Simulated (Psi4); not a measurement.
**GeTe (SMILES [Ge][Te]) at M06-2X/def2-TZVP (core potential)**

What is the vertical ionisation energy of GeTe at M06-2X/def2-TZVP (core potential)? 

The results are computed with Psi4 1.11.

2 further runs of the same task are left out: 2 that didn't finish.

**1. The structure to begin with**

The species is GeTe (2 atoms), meant as a singlet with charge 0. SMILES: `[Ge][Te]`. The bond length is the measured one.

Bond lengths: Ge1–Te2 2.340 Å.

**2. Energy and gradient at M06-2X/def2-TZVP (core potential)**

gete.in

```
memory 1600 mb

molecule m {
  0 1
  Ge     0.000000     0.000000     0.000000
  Te     0.000000     0.000000     2.340165
  units angstrom
  symmetry c1
  no_reorient
  no_com
}

set {
  puream               true
  e_convergence        1e-09
  d_convergence        1e-08
  scf_type             pk
  dft_radial_points    99
  dft_spherical_points 590
}

e_tot, wfn = gradient('m06-2x/def2-TZVP', return_wfn=True)
oeprop(wfn, 'WIBERG_LOWDIN_INDICES', 'DIPOLE', 'QUADRUPOLE', title='M06-2X')
```

Started as:

```bash
$ psi4 gete.in gete.out -n 1
```

gete.out:

```text
[...]
    !!!  WARNING: ECP capability is in beta. Please check occupations closely.  !!!
[...]
  Running in c1 symmetry.
[...]
  Nuclear repulsion =  173.666428561473225
[...]
  Multiplicity = 1
[...]
  Nalpha       = 28
  Nbeta        = 28
[...]
    Number of basis functions: 98
[...]
   @RKS iter   1: -2343.50897135043533   -4.08625e+00   2.98704e-02 DIIS/ADIIS
[...]
   @RKS iter  13: -2344.97934677192598   -3.18323e-12   9.88048e-09 DIIS
[...]
    Orbital Energies [Eh]
    ---------------------
    Doubly Occupied:
       1A   -401.056348     2A    -50.565986     3A    -45.089677
       4A    -45.089677     5A    -45.087503     6A     -6.533288
       7A     -6.498758     8A     -4.696637     9A     -4.696637
      10A     -4.689559    11A     -4.599207    12A     -4.598770
      13A     -4.598770    14A     -1.720064    15A     -1.717748
      16A     -1.717748    17A     -1.716574    18A     -1.716572
      19A     -1.434892    20A     -1.434889    21A     -1.427878
      22A     -1.427878    23A     -1.426898    24A     -0.701416
      25A     -0.497422    26A     -0.303750    27A     -0.292682
      28A     -0.292682
[...]
  @RKS Final Energy: -2344.97934677192598
   => Energetics <=
    Nuclear Repulsion Energy =            173.6664285614732250
    One-Electron Energy =               -3708.6112236916401343
    Two-Electron Energy =                1237.2549074486216796
    DFT Exchange-Correlation Energy =     -47.2894590903811647
    Empirical Dispersion Energy =           0.0000000000000000
    VV10 Nonlocal Energy =                  0.0000000000000000
    Total Energy =                      -2344.9793467719259752
[...]
  -Total Gradient:
     Atom            X                  Y                   Z
    ------   -----------------  -----------------  -----------------
       1       -0.000000007478     0.000000029044    -0.000658052830
       2        0.000000007472    -0.000000029021     0.000600535325
[...]
 Multipole Moments:
 ------------------------------------------------------------------------------------
     Multipole            Electronic (a.u.)      Nuclear  (a.u.)        Total (a.u.)
 ------------------------------------------------------------------------------------
 L = 1.  Multiply by 2.5417464519 to convert [e a0] to [Debye]
 Dipole X            :         -0.0000000            0.0000000           -0.0000000
 Dipole Y            :          0.0000001            0.0000000            0.0000001
 Dipole Z            :       -106.7927682          106.1345025           -0.6582656
 Magnitude           :                                                    0.6582656
 L = 2.  Multiply by 1.3450342976 to convert [e a0^2] to [Debye ang]
 Quadrupole XX       :        -32.7550845            0.0000000          -32.7550845
 Quadrupole XY       :          0.0000001            0.0000000            0.0000001
[...]
```

Wall time 21 s (1 thread of Intel Xeon Platinum 8488C (Sapphire Rapids), shared host); peak memory 0.71 GiB.

**3. The doublet cation: the energy at UM06-2X/def2-TZVP (core potential)**

gete.py

```python
import psi4

psi4.set_memory('1600 MB')
psi4.set_num_threads(1)
psi4.core.set_output_file('psi4.out', False)

geom = psi4.geometry("""
1 2
Ge     0.00000000     0.00000000     0.00000000
Te     0.00000000     0.00000000     4.42227094
units au
symmetry c1
no_reorient
no_com
""")

options = {'reference': 'uks', 'puream': True, 'e_convergence': 1e-09, 'd_convergence': 1e-08, 'scf_type': 'pk', 'dft_radial_points': 99, 'dft_spherical_points': 590, 'maxiter': 100}
psi4.set_options(options)

e, wfn = psi4.energy("m06-2x/def2-TZVP", molecule=geom, return_wfn=True)
psi4.oeprop(wfn, "LOWDIN_CHARGES", "QUADRUPOLE", "MULLIKEN_CHARGES")
print(f'm06-2x/def2-TZVP energy: {e:.10f} Eh')
```

Started as:

```bash
$ python gete.py
```

psi4.out:

```text
[...]
    !!!  WARNING: ECP capability is in beta. Please check occupations closely.  !!!
[...]
  Running in c1 symmetry.
[...]
  Nuclear repulsion =  173.666428497933708
[...]
  Multiplicity = 2
[...]
  Nalpha       = 28
  Nbeta        = 27
[...]
    Number of basis functions: 98
[...]
   @UKS iter   1: -2343.30124012504302   -4.07464e+00   2.95952e-02 ADIIS/DIIS
[...]
   @UKS iter  21: -2344.65567469579537   -4.54747e-12   4.02041e-09 DIIS
[...]
   @S^2 Observed:                7.650087713E-01
[...]
    Orbital Energies [Eh]
    ---------------------
    Alpha Occupied:
       1A   -401.300217     2A    -50.809244     3A    -45.333557
       4A    -45.332294     5A    -45.330411     6A     -6.776131
       7A     -6.760016     8A     -4.941072     9A     -4.937329
      10A     -4.931242    11A     -4.868861    12A     -4.856779
      13A     -4.855034    14A     -1.988392    15A     -1.985462
      16A     -1.982797    17A     -1.974008    18A     -1.972841
      19A     -1.678071    20A     -1.677759    21A     -1.671687
      22A     -1.668612    23A     -1.668520    24A     -0.973092
      25A     -0.735945    26A     -0.563866    27A     -0.534635
      28A     -0.533502
    Alpha Virtual:
[...]
  @UKS Final Energy: -2344.65567469579537
   => Energetics <=
    Nuclear Repulsion Energy =            173.6664284979337083
    One-Electron Energy =               -3694.7091676282389017
    Two-Electron Energy =                1223.5637160034730186
    DFT Exchange-Correlation Energy =     -47.1766515689631234
    Empirical Dispersion Energy =           0.0000000000000000
    VV10 Nonlocal Energy =                  0.0000000000000000
    Total Energy =                      -2344.6556746957953692
[...]
 Multipole Moments:
 ------------------------------------------------------------------------------------
     Multipole            Electronic (a.u.)      Nuclear  (a.u.)        Total (a.u.)
 ------------------------------------------------------------------------------------
 L = 1.  Multiply by 2.5417464519 to convert [e a0] to [Debye]
 Dipole X            :          0.0000016            0.0000000            0.0000016
 Dipole Y            :         -0.0000001            0.0000000           -0.0000001
 Dipole Z            :       -104.1782706          106.1345026            1.9562320
 Magnitude           :                                                    1.9562320
 L = 2.  Multiply by 1.3450342976 to convert [e a0^2] to [Debye ang]
 Quadrupole XX       :        -26.2978502            0.0000000          -26.2978502
 Quadrupole XY       :         -0.0654570            0.0000000           -0.0654570
[...]
  Mulliken Charges: (a.u.)
   Center  Symbol    Alpha    Beta     Spin     Total
       1    GE    15.68423 15.63938  0.04485  0.67639
       2    TE    12.31577 11.36062  0.95515  0.32361
   Total alpha = 28.00000, Total beta = 27.00000, Total charge =  1.00000
  Lowdin Charges: (a.u.)
   Center  Symbol    Alpha    Beta     Spin     Total
       1    GE    15.81075 15.71140  0.09935  0.47784
       2    TE    12.18925 11.28860  0.90065  0.52216
  Total alpha = 28.00000, Total beta = 27.00000, Total charge =  1.00000
```

The script printed:

```text
m06-2x/def2-TZVP energy: -2344.6556746958 Eh
```

It took 22 s on 1 thread of Intel Xeon Platinum 8488C (Sapphire Rapids), shared host; peak memory 0.71 GiB.

**4. Results**

At M06-2X/def2-TZVP (core potential):

| quantity | value |
| --- | --- |
| singlet GeTe: total energy | -2344.97935 Eh |
| singlet GeTe: dipole moment | 1.67 D |
| singlet GeTe: HOMO energy | -7.96 eV |
| singlet GeTe: LUMO energy | -1.81 eV |
| singlet GeTe: HOMO–LUMO gap | 6.15 eV |
| singlet GeTe: largest force on an atom | 0.034 eV/Å |
| doublet cation: total energy | -2344.65567 Eh |
| doublet cation: HOMO energy (highest over α and β) | -14.00 eV |
| doublet cation: LUMO energy (lowest over α and β) | -10.04 eV |
| doublet cation: ⟨S²⟩ | 0.765 |
| vertical ionisation energy (to the doublet cation) | 8.808 eV |

What this shows: Removing an electron at fixed nuclei costs 8.81 eV (203 kcal/mol). −ε(HOMO) before ionisation, 7.96 eV, is 0.84 eV below this ionisation energy.
